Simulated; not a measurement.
# Mo4Ru: what a guessed cell relaxes into, part 2 of 4

Where does this trial cell of Mo4Ru go when cell and atoms are let free?

DFT PBE, scalar-relativistic, plane waves, PAW. The steps go on from the part before.

## 3. A loose first relaxation

The input, input.yaml:

```yaml
crystal:
  lattice:
    - [4.62695963, 0.0, 0.0]
    - [0.0, 4.62695963, 0.0]
    - [0.0, 0.0, 4.62695963]
  atoms:
    - { symbol: Mo, position: [0.74914963, 0.74914963, 0.74914963] }
    - { symbol: Mo, position: [0.25085037, 0.25085037, 0.74914963] }
    - { symbol: Mo, position: [0.25085037, 0.74914963, 0.25085037] }
    - { symbol: Mo, position: [0.74914963, 0.25085037, 0.25085037] }
    - { symbol: Ru, position: [0.0, 0.0, 0.0] }
basis:
  ecutwfc: 420
kpoints:
  mp_grid: { grid: [4, 4, 4] }
hamiltonian:
  xc: pbe
scf:
  occupations: { method: gaussian, width: 0.1 }
  lower_state_search: "off"
output:
  forces: true
  stress: true
  eigenvalues: true
relax:
  adjacent_minimum: "off"
  f_tol: 0.04
  max_steps: 70
  cell: { stress_tol: 0.4 }
```

Run with:

```sh
> dft run input.yaml --threads 1 --pin off --max-ram 2560MiB --backend cpu --events-out ev --progress --plain --runs-dir out
```

What it wrote:

```text
Warning: RAYON_NUM_THREADS=1 ignored (pool sized by the plan → 1); use --threads N
Engine: dft, x86_64-unknown-linux-gnu
Pseudopotentials: kind: paw
Pseudopotential: Mo, paw, valence charge 14, recommended cutoff 420 eV (normal), Mo.paw
Pseudopotential: Ru, paw, valence charge 16, recommended cutoff 420 eV (normal), Ru.paw
Functional definition: PBE
  parameter kappa = 0.804
  parameter beta = 0.06672455060314922
  exchange = pbe_x(kappa = kappa, mu = beta*pi^2/3)
  correlation = pbe_c(beta = beta)
Crystal: 5 atoms, lattice volume = 99.057 Å³
Basis set: ecut = 420 eV, 1935 PW (Γ), exchange–correlation on 64×64×64 points (8 copies of the dense FFT grid, shifted against one another)
Bands: 44, of which v1, the nominal top of the filled ones, is band 36 counted from 1 (35 counted from 0)
Symmetry: 24 space group operations
Space group: P-43m (ITA 215), of the structure as read, at distance tolerance 4.6e-5 Å
k-points: 10 of 64 (time reversal used)
Non-local potential: Mo, projectors of the file, l = 0: 3, l = 1: 2, l = 2: 2, l = 3: 1
Non-local potential: Ru, projectors of the file, l = 0: 3, l = 1: 2, l = 2: 2, l = 3: 1
PAW form: soft (Blöchl's): semilocal exchange-correlation on the pseudo side does not see the compensation charge
PAW one-centre angular grid: Mo, 590 points (default); XC on 64 Gauss nodes
PAW one-centre angular grid: Ru, 590 points (default); XC on 64 Gauss nodes
Initial density: superposition of atomic densities (neutral atoms: chi_scale 0, normalization atom), corrected by the library's trained network
Initial wavefunctions: pseudopotential atomic-orbital guess
Functional: x = pbe(κ = 0.804, μ = 0.2195149727645171), c = pbe(β = 0.06672455060314922)
SCF iter   1: F=—  HF=-25687.315956 eV  |F-HF|=—  |Δ(HF+E_count)|=         —  Δρ=1.67e-2  dr2=1.40e-1  ethr=1.77e-3  ⟨swp⟩=4.4  Hψ=1513  notcnv=0
preconditioner: auto → Kerker (q_TF=auto, 2.587 Å⁻¹)  [metal: Δε(μ)=0.065 eV  Ē_g=4.157 eV  σ=0.100 eV  W_gap=0.35  n_scr=26 (ndim 8)  ℏωp=21.1 eV  f_vac=0.000  D(μ)=7.92/eV (n_scr^D=80)]
SCF iter   2: F=—  HF=-25687.300146 eV  |F-HF|=—  |Δ(HF+E_count)|=   1.58e-2  Δρ=9.05e-3  dr2=4.36e-2  ethr=1.95e-4  ⟨swp⟩=1.6  Hψ=526  notcnv=0  defer=1
SCF iter   3: F=—  HF=-25687.287021 eV  |F-HF|=—  |Δ(HF+E_count)|=   1.31e-2  Δρ=1.07e-3  dr2=9.28e-4  ethr=6.05e-5  ⟨swp⟩=2.3  Hψ=764  notcnv=0  defer=1
SCF iter   4: F=—  HF=-25687.286986 eV  |F-HF|=—  |Δ(HF+E_count)|=   3.47e-5  Δρ=3.36e-4  dr2=1.33e-4  ethr=1.29e-6  ⟨swp⟩=2.3  Hψ=645  notcnv=0  defer=1
SCF iter   5: F=—  HF=-25687.286985 eV  |F-HF|=—  |Δ(HF+E_count)|=   7.64e-7  Δρ=1.01e-4  dr2=1.05e-5  ethr=1.84e-7  ⟨swp⟩=2.0  Hψ=597  notcnv=0  defer=1
SCF iter   6: F=—  HF=-25687.287092 eV  |F-HF|=—  |Δ(HF+E_count)|=   1.07e-4  Δρ=2.48e-5  dr2=5.79e-7  ethr=1.46e-8  ⟨swp⟩=2.0  Hψ=661  notcnv=0  defer=1
SCF iter   7: F=-25687.287092 eV  HF=-25687.287092 eV  |F-HF|=1.77e-9  |Δ(HF+E_count)|=   1.22e-7  Δρ=6.06e-6  dr2=2.66e-8  ethr=1.39e-10  ⟨swp⟩=8.6  Hψ=1835  notcnv=0
SCF 1 converged in 7 iterations: F = -25687.287092 eV  dr2 = 2.66e-8
relax step   1: F+E_penalty+E_count = -25687.28709210 eV  Δ(F+E_penalty+E_count) = +0.000e0 eV  max|allowed force component| = 7.632e0 eV/Å  Δτ_max = 0.0000 Å  P = +30.222 GPa  Ω = 99.057 Å³  (7 SCF iters, dr2 threshold 1.00e-7 eV, accepted)
Crystal: 5 atoms, lattice volume = 101.327 Å³
Initial density: handed on by an earlier stage of this run
Initial wavefunctions: those handed on with the density
SCF iter   1: F=—  HF=-25693.990879 eV  |F-HF|=—  |Δ(HF+E_count)|=         —  Δρ=4.26e-2  dr2=2.76e0  ethr=3.10e-3  ⟨swp⟩=7.6  Hψ=1602  notcnv=0
preconditioner: auto → Kerker (q_TF=auto, 2.577 Å⁻¹)  [metal: Δε(μ)=0.085 eV  Ē_g=3.545 eV  σ=0.100 eV  W_gap=0.40  n_scr=26 (ndim 8)  ℏωp=20.9 eV  f_vac=0.000  D(μ)=8.25/eV (n_scr^D=92)]
SCF iter   2: F=—  HF=-25693.762754 eV  |F-HF|=—  |Δ(HF+E_count)|=   2.28e-1  Δρ=1.91e-2  dr2=4.84e-1  ethr=3.10e-3  ⟨swp⟩=2.0  Hψ=590  notcnv=0  defer=10
SCF iter   3: F=—  HF=-25693.727787 eV  |F-HF|=—  |Δ(HF+E_count)|=   3.50e-2  Δρ=4.26e-3  dr2=1.85e-2  ethr=6.72e-4  ⟨swp⟩=2.1  Hψ=625  notcnv=0  defer=16
SCF iter   4: F=—  HF=-25693.726875 eV  |F-HF|=—  |Δ(HF+E_count)|=   9.11e-4  Δρ=5.83e-4  dr2=4.28e-4  ethr=2.57e-5  ⟨swp⟩=2.0  Hψ=547  notcnv=0  defer=15
SCF iter   5: F=—  HF=-25693.726965 eV  |F-HF|=—  |Δ(HF+E_count)|=   8.98e-5  Δρ=1.74e-4  dr2=3.67e-5  ethr=5.95e-7  ⟨swp⟩=2.1  Hψ=746  notcnv=0  defer=20
SCF iter   6: F=—  HF=-25693.726962 eV  |F-HF|=—  |Δ(HF+E_count)|=   3.55e-6  Δρ=5.53e-5  dr2=4.40e-6  ethr=5.10e-8  ⟨swp⟩=2.1  Hψ=600  notcnv=0  defer=20
SCF iter   7: F=-25693.726961 eV  HF=-25693.726961 eV  |F-HF|=5.55e-8  |Δ(HF+E_count)|=   4.57e-7  Δρ=1.13e-5  dr2=1.31e-7  ethr=6.94e-10  ⟨swp⟩=8.0  Hψ=1993  notcnv=0
SCF 2 converged in 7 iterations: F = -25693.726961 eV  dr2 = 1.31e-7
relax step   2: F+E_penalty+E_count = -25693.72696118 eV  Δ(F+E_penalty+E_count) = -6.440e0 eV  max|allowed force component| = 2.566e0 eV/Å  Δτ_max = 0.1949 Å  P = -6.310 GPa  Ω = 101.327 Å³  energy of the carried Pulay correction = -6.974e-4 eV  (7 SCF iters, dr2 threshold 5.00e-7 eV, accepted)
Crystal: 5 atoms, lattice volume = 87.304 Å³
Basis set: ecut = 420 eV, 1743 PW (Γ), exchange–correlation on 64×64×64 points (8 copies of the dense FFT grid, shifted against one another)
iter 1 solved again at ethr=2.85e-3 eV; its pass at ethr=3.10e-3 eV (dr2=2.05e0 eV) is discarded
SCF iter   1: F=—  HF=-25696.540633 eV  |F-HF|=—  |Δ(HF+E_count)|=         —  Δρ=3.78e-2  dr2=2.05e0  ethr=2.85e-3  ⟨swp⟩=1.0  Hψ=2393  notcnv=0
preconditioner: auto → Kerker (q_TF=auto, 2.642 Å⁻¹)  [metal: Δε(μ)=0.031 eV  Ē_g=4.170 eV  σ=0.100 eV  W_gap=0.17  n_scr=26 (ndim 8)  ℏωp=22.5 eV  f_vac=0.000  D(μ)=10.52/eV (n_scr^D=146)]
SCF iter   2: F=—  HF=-25696.342646 eV  |F-HF|=—  |Δ(HF+E_count)|=   1.98e-1  Δρ=2.03e-2  dr2=6.01e-1  ethr=2.85e-3  ⟨swp⟩=1.6  Hψ=448  notcnv=0
SCF iter   3: F=—  HF=-25696.254488 eV  |F-HF|=—  |Δ(HF+E_count)|=   8.82e-2  Δρ=2.94e-3  dr2=1.60e-2  ethr=8.35e-4  ⟨swp⟩=2.0  Hψ=658  notcnv=0  defer=8
SCF iter   4: F=—  HF=-25696.252699 eV  |F-HF|=—  |Δ(HF+E_count)|=   1.79e-3  Δρ=6.94e-4  dr2=4.03e-4  ethr=2.23e-5  ⟨swp⟩=1.9  Hψ=591  notcnv=0  defer=8
SCF iter   5: F=—  HF=-25696.252702 eV  |F-HF|=—  |Δ(HF+E_count)|=   3.64e-6  Δρ=1.78e-4  dr2=3.24e-5  ethr=5.60e-7  ⟨swp⟩=2.0  Hψ=781  notcnv=0  defer=8
SCF iter   6: F=—  HF=-25696.252697 eV  |F-HF|=—  |Δ(HF+E_count)|=   5.18e-6  Δρ=4.16e-5  dr2=1.63e-6  ethr=4.50e-8  ⟨swp⟩=2.3  Hψ=569  notcnv=0  defer=8
SCF iter   7: F=-25696.252697 eV  HF=-25696.252697 eV  |F-HF|=1.77e-8  |Δ(HF+E_count)|=   1.34e-7  Δρ=8.19e-6  dr2=5.63e-8  ethr=6.94e-10  ⟨swp⟩=7.8  Hψ=1865  notcnv=0
the search or the solves at the SCF's close seem to have found levels that the self-consistency loop had missed (the run counts 2). By its estimate they hold under 1e-12 electrons; where the run keeps them, the occupations were computed again with them
SCF 3 converged in 7 iterations: F = -25696.252697 eV  dr2 = 5.63e-8
relax step   3: F+E_penalty+E_count = -25696.25269714 eV  Δ(F+E_penalty+E_count) = -2.526e0 eV  max|allowed force component| = 1.510e0 eV/Å  Δτ_max = 0.1681 Å  P = +11.154 GPa  Ω = 87.304 Å³  energy of the carried Pulay correction = +3.884e-3 eV  (7 SCF iters, dr2 threshold 5.00e-7 eV, accepted)
Crystal: 5 atoms, lattice volume = 86.655 Å³
iter 1 solved again at ethr=5.54e-4 eV; its pass at ethr=3.10e-3 eV (dr2=3.99e-1 eV) is discarded
SCF iter   1: F=—  HF=-25696.570962 eV  |F-HF|=—  |Δ(HF+E_count)|=         —  Δρ=1.72e-2  dr2=4.25e-1  ethr=5.54e-4  ⟨swp⟩=1.0  Hψ=1762  notcnv=0
preconditioner: auto → Kerker (q_TF=auto, 2.645 Å⁻¹)  [metal: Δε(μ)=0.043 eV  Ē_g=4.313 eV  σ=0.100 eV  W_gap=0.23  n_scr=26 (ndim 8)  ℏωp=22.6 eV  f_vac=0.000  D(μ)=6.58/eV (n_scr^D=80)]
SCF iter   2: F=—  HF=-25696.538831 eV  |F-HF|=—  |Δ(HF+E_count)|=   3.21e-2  Δρ=9.85e-3  dr2=1.45e-1  ethr=5.54e-4  ⟨swp⟩=1.0  Hψ=440  notcnv=0
SCF iter   3: F=—  HF=-25696.521038 eV  |F-HF|=—  |Δ(HF+E_count)|=   1.78e-2  Δρ=9.81e-4  dr2=1.45e-3  ethr=2.01e-4  ⟨swp⟩=2.0  Hψ=580  notcnv=0
SCF iter   4: F=—  HF=-25696.521060 eV  |F-HF|=—  |Δ(HF+E_count)|=   2.19e-5  Δρ=2.74e-4  dr2=6.66e-5  ethr=2.02e-6  ⟨swp⟩=2.3  Hψ=621  notcnv=0
SCF iter   5: F=—  HF=-25696.521063 eV  |F-HF|=—  |Δ(HF+E_count)|=   2.87e-6  Δρ=4.92e-5  dr2=2.88e-6  ethr=9.25e-8  ⟨swp⟩=2.8  Hψ=714  notcnv=0
SCF iter   6: F=-25696.521062 eV  HF=-25696.521062 eV  |F-HF|=2.76e-8  |Δ(HF+E_count)|=   2.70e-7  Δρ=1.22e-5  dr2=1.34e-7  ethr=6.94e-10  ⟨swp⟩=6.1  Hψ=1854  notcnv=0
SCF 4 converged in 6 iterations: F = -25696.521062 eV  dr2 = 1.34e-7
relax step   4: F+E_penalty+E_count = -25696.52106245 eV  Δ(F+E_penalty+E_count) = -2.684e-1 eV  max|allowed force component| = 5.593e-1 eV/Å  Δτ_max = 0.0868 Å  P = +15.822 GPa  Ω = 86.655 Å³  energy of the carried Pulay correction = +4.113e-3 eV  (6 SCF iters, dr2 threshold 5.00e-7 eV, accepted)
Crystal: 5 atoms, lattice volume = 92.841 Å³
Basis set: ecut = 420 eV, 1839 PW (Γ), exchange–correlation on 64×64×64 points (8 copies of the dense FFT grid, shifted against one another)
iter 1 solved again at ethr=2.00e-4 eV; its pass at ethr=3.10e-3 eV (dr2=1.44e-1 eV) is discarded
SCF iter   1: F=—  HF=-25696.838502 eV  |F-HF|=—  |Δ(HF+E_count)|=         —  Δρ=8.23e-3  dr2=1.46e-1  ethr=2.00e-4  ⟨swp⟩=1.9  Hψ=1907  notcnv=0
preconditioner: auto → Kerker (q_TF=auto, 2.615 Å⁻¹)  [metal: Δε(μ)=0.096 eV  Ē_g=3.981 eV  σ=0.100 eV  W_gap=0.49  n_scr=26 (ndim 8)  ℏωp=21.8 eV  f_vac=0.000  D(μ)=6.13/eV (n_scr^D=80)]
SCF iter   2: F=—  HF=-25696.828443 eV  |F-HF|=—  |Δ(HF+E_count)|=   1.01e-2  Δρ=4.28e-3  dr2=4.27e-2  ethr=2.00e-4  ⟨swp⟩=1.0  Hψ=440  notcnv=0
SCF iter   3: F=—  HF=-25696.823716 eV  |F-HF|=—  |Δ(HF+E_count)|=   4.73e-3  Δρ=4.78e-4  dr2=2.96e-4  ethr=5.93e-5  ⟨swp⟩=2.0  Hψ=577  notcnv=0
SCF iter   4: F=—  HF=-25696.823788 eV  |F-HF|=—  |Δ(HF+E_count)|=   7.23e-5  Δρ=1.32e-4  dr2=2.38e-5  ethr=4.12e-7  ⟨swp⟩=2.0  Hψ=612  notcnv=0
SCF iter   5: F=—  HF=-25696.823785 eV  |F-HF|=—  |Δ(HF+E_count)|=   2.91e-6  Δρ=2.60e-5  dr2=7.30e-7  ethr=3.31e-8  ⟨swp⟩=2.2  Hψ=667  notcnv=0
SCF iter   6: F=-25696.823785 eV  HF=-25696.823785 eV  |F-HF|=2.87e-9  |Δ(HF+E_count)|=   9.68e-8  Δρ=6.00e-6  dr2=3.41e-8  ethr=6.94e-10  ⟨swp⟩=5.6  Hψ=1657  notcnv=0
SCF 5 converged in 6 iterations: F = -25696.823785 eV  dr2 = 3.41e-8
relax step   5: F+E_penalty+E_count = -25696.82378490 eV  Δ(F+E_penalty+E_count) = -3.027e-1 eV  max|allowed force component| = 1.854e-1 eV/Å  Δτ_max = 0.0154 Å  P = +0.110 GPa  Ω = 92.841 Å³  energy of the carried Pulay correction = +1.995e-3 eV  (6 SCF iters, dr2 threshold 5.00e-7 eV, accepted)
Crystal: 5 atoms, lattice volume = 93.095 Å³
iter 1 solved again at ethr=2.89e-6 eV; its pass at ethr=3.10e-3 eV (dr2=2.08e-3 eV) is discarded
SCF iter   1: F=—  HF=-25696.829746 eV  |F-HF|=—  |Δ(HF+E_count)|=         —  Δρ=1.38e-3  dr2=2.16e-3  ethr=2.89e-6  ⟨swp⟩=2.5  Hψ=1831  notcnv=0
preconditioner: auto → Kerker (q_TF=auto, 2.614 Å⁻¹)  [metal: Δε(μ)=0.099 eV  Ē_g=3.963 eV  σ=0.100 eV  W_gap=0.50  n_scr=26 (ndim 8)  ℏωp=21.8 eV  f_vac=0.000  D(μ)=6.07/eV (n_scr^D=80)]
SCF iter   2: F=—  HF=-25696.829588 eV  |F-HF|=—  |Δ(HF+E_count)|=   1.58e-4  Δρ=7.95e-4  dr2=7.50e-4  ethr=2.89e-6  ⟨swp⟩=1.0  Hψ=440  notcnv=0
preconditioner: auto → Resta (q_TF=auto, 2.614 Å⁻¹)  ε∞=31.2  [insulator: Δε(μ)=0.100 eV  Ē_g=3.964 eV  σ=0.100 eV  W_gap=0.50  n_scr=26 (ndim 8)  ℏωp=21.8 eV  f_vac=0.000  D(μ)=6.05/eV (n_scr^D=80)  ε∞_Penn≈31.2]
SCF iter   3: F=—  HF=-25696.829502 eV  |F-HF|=—  |Δ(HF+E_count)|=   8.55e-5  Δρ=1.04e-4  dr2=2.46e-5  ethr=1.04e-6  ⟨swp⟩=2.1  Hψ=556  notcnv=0
SCF iter   4: F=—  HF=-25696.829559 eV  |F-HF|=—  |Δ(HF+E_count)|=   5.62e-5  Δρ=3.12e-5  dr2=5.39e-7  ethr=3.41e-8  ⟨swp⟩=2.2  Hψ=557  notcnv=0
iter 5 did not close the SCF: its close was put off for the readings that it lacked (scf_convergence_deferred on its scf_iter line)
SCF iter   5: F=-25696.829559 eV  HF=-25696.829559 eV  |F-HF|=7.56e-8  |Δ(HF+E_count)|=   4.75e-8  Δρ=8.94e-6  dr2=1.05e-7  ethr=7.49e-10  ⟨swp⟩=2.0  Hψ=786  notcnv=0
SCF iter   6: F=-25696.829559 eV  HF=-25696.829559 eV  |F-HF|=1.89e-10  |Δ(HF+E_count)|=   3.96e-9  Δρ=1.71e-6  dr2=2.13e-9  ethr=1.46e-10  ⟨swp⟩=2.1  Hψ=1308  notcnv=0
SCF 6 converged in 6 iterations: F = -25696.829559 eV  dr2 = 2.13e-9
relax step   6: F+E_penalty+E_count = -25696.82955865 eV  Δ(F+E_penalty+E_count) = -5.774e-3 eV  max|allowed force component| = 3.117e-2 eV/Å  Δτ_max = 0.0078 Å  P = +0.011 GPa  Ω = 93.095 Å³  energy of the carried Pulay correction = +1.911e-3 eV  (6 SCF iters, dr2 threshold 5.00e-7 eV, accepted)
Initial wavefunctions: pseudopotential atomic-orbital guess (no wavefunctions were taken with the density)
iter 1 solved again at ethr=4.26e-7 eV; its pass at ethr=3.10e-3 eV (dr2=3.07e-4 eV) is discarded
SCF iter   1: F=—  HF=-25696.827843 eV  |F-HF|=—  |Δ(HF+E_count)|=         —  Δρ=1.45e-4  dr2=2.91e-6  ethr=4.26e-7  ⟨swp⟩=3.0  Hψ=2508  notcnv=0
preconditioner: auto → Resta (q_TF=auto, 2.614 Å⁻¹)  ε∞=31.1  [insulator: Δε(μ)=0.101 eV  Ē_g=3.965 eV  σ=0.100 eV  W_gap=0.51  n_scr=26 (ndim 8)  ℏωp=21.8 eV  f_vac=0.000  D(μ)=6.02/eV (n_scr^D=80)  ε∞_Penn≈31.1]
SCF iter   2: F=—  HF=-25696.827903 eV  |F-HF|=—  |Δ(HF+E_count)|=   6.01e-5  Δρ=7.62e-5  dr2=7.61e-7  ethr=4.04e-9  ⟨swp⟩=2.9  Hψ=784  notcnv=0
SCF iter   3: F=—  HF=-25696.827903 eV  |F-HF|=—  |Δ(HF+E_count)|=   4.04e-7  Δρ=4.18e-6  dr2=4.65e-9  ethr=1.06e-9  ⟨swp⟩=2.4  Hψ=769  notcnv=0
iter 4 did not close the SCF: its close was put off for the readings that it lacked (scf_convergence_deferred on its scf_iter line)
SCF iter   4: F=-25696.827903 eV  HF=-25696.827903 eV  |F-HF|=3.64e-11  |Δ(HF+E_count)|=   2.95e-9  Δρ=5.47e-7  dr2=1.96e-10  ethr=6.45e-12  ⟨swp⟩=2.0  Hψ=640  notcnv=0
iter 5 did not close the SCF: its close was put off for the readings that it lacked (scf_convergence_deferred on its scf_iter line)
SCF iter   5: F=-25696.827903 eV  HF=-25696.827903 eV  |F-HF|=1.46e-11  |Δ(HF+E_count)|=  2.18e-11  Δρ=1.75e-7  dr2=2.38e-11  ethr=1.00e-12  ⟨swp⟩=1.6  Hψ=446  notcnv=0
SCF iter   6: F=-25696.827903 eV  HF=-25696.827903 eV  |F-HF|=3.64e-12  |Δ(HF+E_count)|=  3.64e-12  Δρ=5.17e-8  dr2=2.31e-12  ethr=1.00e-12  ⟨swp⟩=1.9  Hψ=977  notcnv=0
SCF 7 converged in 6 iterations: F = -25696.827903 eV  dr2 = 2.31e-12
relax step   7: F+E_penalty+E_count = -25696.82790349 eV  Δ(F+E_penalty+E_count) = +1.655e-3 eV  max|allowed force component| = 3.104e-2 eV/Å  Δτ_max = 0.0000 Å  P = +0.008 GPa  Ω = 93.095 Å³  stress off target by 8.42e-3 GPa  SCF on the basis re-selected at this cell (its energy is not comparable with the rows above)  (6 SCF iters)
basis re-selected at this cell: Δ(F+E_penalty+E_count) = +1.655e-3 eV, ΔP = -0.003 GPa vs the last step (what re-selecting the basis moved, of the pressure what is left beyond the Pulay correction that the steps carried, after the strain that the cell walked since its last selection, with what the two solves' SCF thresholds leave and, on support functions, any second-order correction that the steps lacked; it is no measure of the basis error at this ecutwfc). This SCF's stress stands 8.42e-3 GPa from its target on what of the cell is left free (relax.cell.stress_tol is 4.00e-1 GPa) and its largest allowed force component is 3.10e-2 eV/Å (relax.f_tol is 4.00e-2 eV/Å): within both
SCF converged after 6 iterations
Free energy (F): -25696.827903 eV
Harris-Foulkes:  -25696.827903 eV  (|F-HF|=3.64e-12)
Internal energy: -25696.797818 eV  (E = F + TS)
E sigma→0 (E₀):  -25696.812861 eV
Entropy (-TS):   -0.030086 eV (-6.017 meV/atom)
Fermi energy:    16.744969 eV
--- Per-component energies (eV) ---
  E_band       = -595.495189
  E_kinetic    = 2281.289847
  E_local      = -5878.508159  (includes V_loc(G=0)·N_el)
  E_nonlocal   = 925.135434
  E_hartree    = 2014.465212
  E_xc         = -919.669861
  E_vxc        = -1148.645183  (∫ρ·V_xc dr)
  E_paw        = -16270.056746  (= ΣΔE_a)
  E_vpaw       = -803.697478  (= ΣTr[D̂ρ^β])
  E_aug_tail   = 0.000002  (compensation charges beyond the density's cutoff)
  E_ewald      = -7849.453546
  E_smearing   = -0.030086  (= −TS)
  E_closure    = 0.000000  (closes the sum)
  Σ components = -25696.827903   (vs F -25696.827903, Δ=0.00e0)
--- Forces (eV/Å), atoms counted from 1 ---
  atom   1  Mo    -0.03104307    -0.03104307    -0.03104307
  atom   2  Mo     0.03104307     0.03104307    -0.03104307
  atom   3  Mo     0.03104307    -0.03104307     0.03104307
  atom   4  Mo    -0.03104307     0.03104307     0.03104307
  atom   5  Ru     0.00000000    -0.00000000    -0.00000000
  max |Σ_I F_I| component: 6.71e-17 eV/Å
--- Stress (GPa, compression-positive) ---
        0.008421       0.000000       0.000000
        0.000000       0.008421       0.000000
        0.000000       0.000000       0.008421
  P = ⅓ Tr σ = 0.0084 GPa (0.084 kbar)
--- Band table (eV; the first three rows and the last of 10) ---
  k-point 0: bands = ["-55.6885", "-44.2361", "-43.9018", "-43.9018", "-43.9018", "-25.7927", "-25.7927", "-25.7927", "-19.2879", "-18.4353", "-18.4353", "-18.4353", "-18.4225", "-18.4225", "-17.7652", "-17.7652", "-17.7652", "-17.5194", "-17.5194", "-17.5194", "10.6495", "12.4236", "12.6297", "12.6297", "12.6297", "12.6805", "12.6805", "14.5044", "14.5044", "14.5044", "15.0599", "15.0599", "16.2135", "16.2135", "16.2135", "18.3859", "18.3859", "19.0542", "19.0542", "19.0542", "19.4981", "19.4981", "19.4981", "19.9871"]
  k-point 1: bands = ["-55.6885", "-44.2325", "-43.9055", "-43.9017", "-43.9017", "-25.7959", "-25.7927", "-25.7927", "-19.2607", "-18.5032", "-18.4625", "-18.4625", "-18.4083", "-18.3391", "-17.7809", "-17.7452", "-17.7452", "-17.5640", "-17.5113", "-17.5113", "11.2452", "11.9600", "12.7611", "12.7611", "12.9167", "12.9536", "13.1089", "14.6836", "14.7247", "14.7247", "14.9785", "14.9850", "15.6615", "16.1477", "16.1477", "17.4463", "17.8706", "18.3341", "18.3341", "18.4532", "18.7438", "19.1425", "19.1425", "19.4424"]
  k-point 2: bands = ["-55.6885", "-44.2288", "-43.9094", "-43.9016", "-43.9016", "-25.7991", "-25.7926", "-25.7926", "-19.2325", "-18.5330", "-18.4880", "-18.4880", "-18.3934", "-18.2909", "-17.7974", "-17.7281", "-17.7281", "-17.6125", "-17.5022", "-17.5022", "11.8261", "12.5334", "12.7034", "12.8853", "12.8853", "13.1940", "13.3494", "14.3062", "14.6448", "14.7364", "15.2886", "15.2886", "15.6704", "15.6704", "16.4054", "16.7875", "16.9687", "17.2172", "18.1646", "18.1646", "18.2795", "18.5184", "18.5184", "19.0829"]
  k-point 9: bands = ["-55.6884", "-44.2035", "-43.9129", "-43.9129", "-43.9129", "-25.7945", "-25.7945", "-25.7945", "-19.2875", "-18.6077", "-18.6077", "-18.6077", "-18.1945", "-18.1945", "-17.7032", "-17.7032", "-17.7032", "-17.5613", "-17.5613", "-17.5613", "11.9204", "13.2890", "13.2890", "13.2890", "13.8066", "13.8066", "14.0477", "14.0477", "14.0477", "14.6392", "14.6392", "14.6392", "16.6435", "16.6435", "16.6435", "16.8039", "16.8039", "16.8039", "17.0983", "17.0983", "17.6011", "19.5121", "19.5121", "19.8345"]
--- Relaxed structure (6 steps of the walk, 6 accepted, 1 SCFs on fresh bases) ---
  F+E_penalty+E_count = -25696.82790349 eV   max|allowed force component| = 3.104e-2 eV/Å   (the final SCF, on the basis selected at the relaxed cell)
  cell:  # Å, volume = 93.0946 Å³
    - [4.532190067075283, -2.6311011688165204e-33, -2.7604995869550378e-33]
    - [-3.152707195421397e-33, 4.532190067075283, -3.6592668943357474e-33]
    - [-3.274080905458301e-33, -3.6592668943357474e-33, 4.532190067075283]
  atoms:
    - { symbol: Mo, position: [0.6939664912016482, 0.6939664912016482, 0.6939664912016482] }
    - { symbol: Mo, position: [0.30603350879835167, 0.30603350879835167, 0.6939664912016482] }
    - { symbol: Mo, position: [0.30603350879835167, 0.6939664912016482, 0.30603350879835167] }
    - { symbol: Mo, position: [0.6939664912016482, 0.30603350879835167, 0.3060335087983518] }
    - { symbol: Ru, position: [-1.9495657616272294e-18, -4.498997911447452e-19, 2.6244154483443477e-19] }
```

Wall time 58 s (1 thread of Intel Xeon at 2.50GHz (Skylake/Cascade Lake), shared host); peak memory 0.37 GiB.

Step by step:

```csv
step,energy from step 1 (eV/cell),largest force component (eV/Å),pressure (GPa),volume (Å³)
1,0.0000,7.6317,30.22,99.06
2,-6.4399,2.5661,-6.31,101.33
3,-8.9656,1.5097,11.15,87.30
4,-9.2340,0.5593,15.82,86.66
5,-9.5367,0.1854,0.11,92.84
6,-9.5425,0.0312,0.01,93.09
7,-9.5408,0.0310,0.01,93.09
```

Step 1 is the start. Step 7 repeats the geometry before it on a plane-wave basis chosen anew for that cell, so its energy need not be comparable with the rows above.

|  | before | after | change |
| --- | --- | --- | --- |
| a (Å) | 4.627 | 4.532 | -2.0 % |
| b (Å) | 4.627 | 4.532 | -2.0 % |
| c (Å) | 4.627 | 4.532 | -2.0 % |
| volume (Å³/atom) | 19.81 | 18.62 | -6.0 % |
| shortest distance (Å) | 2.010 | 2.402 | +19.5 % |
| space group (0.01 Å) | P-43m | P-43m | same |

Forces and stress were held to the start's 24 operations: a distortion of lower symmetry was not tested.

[end of part 2 of 4]
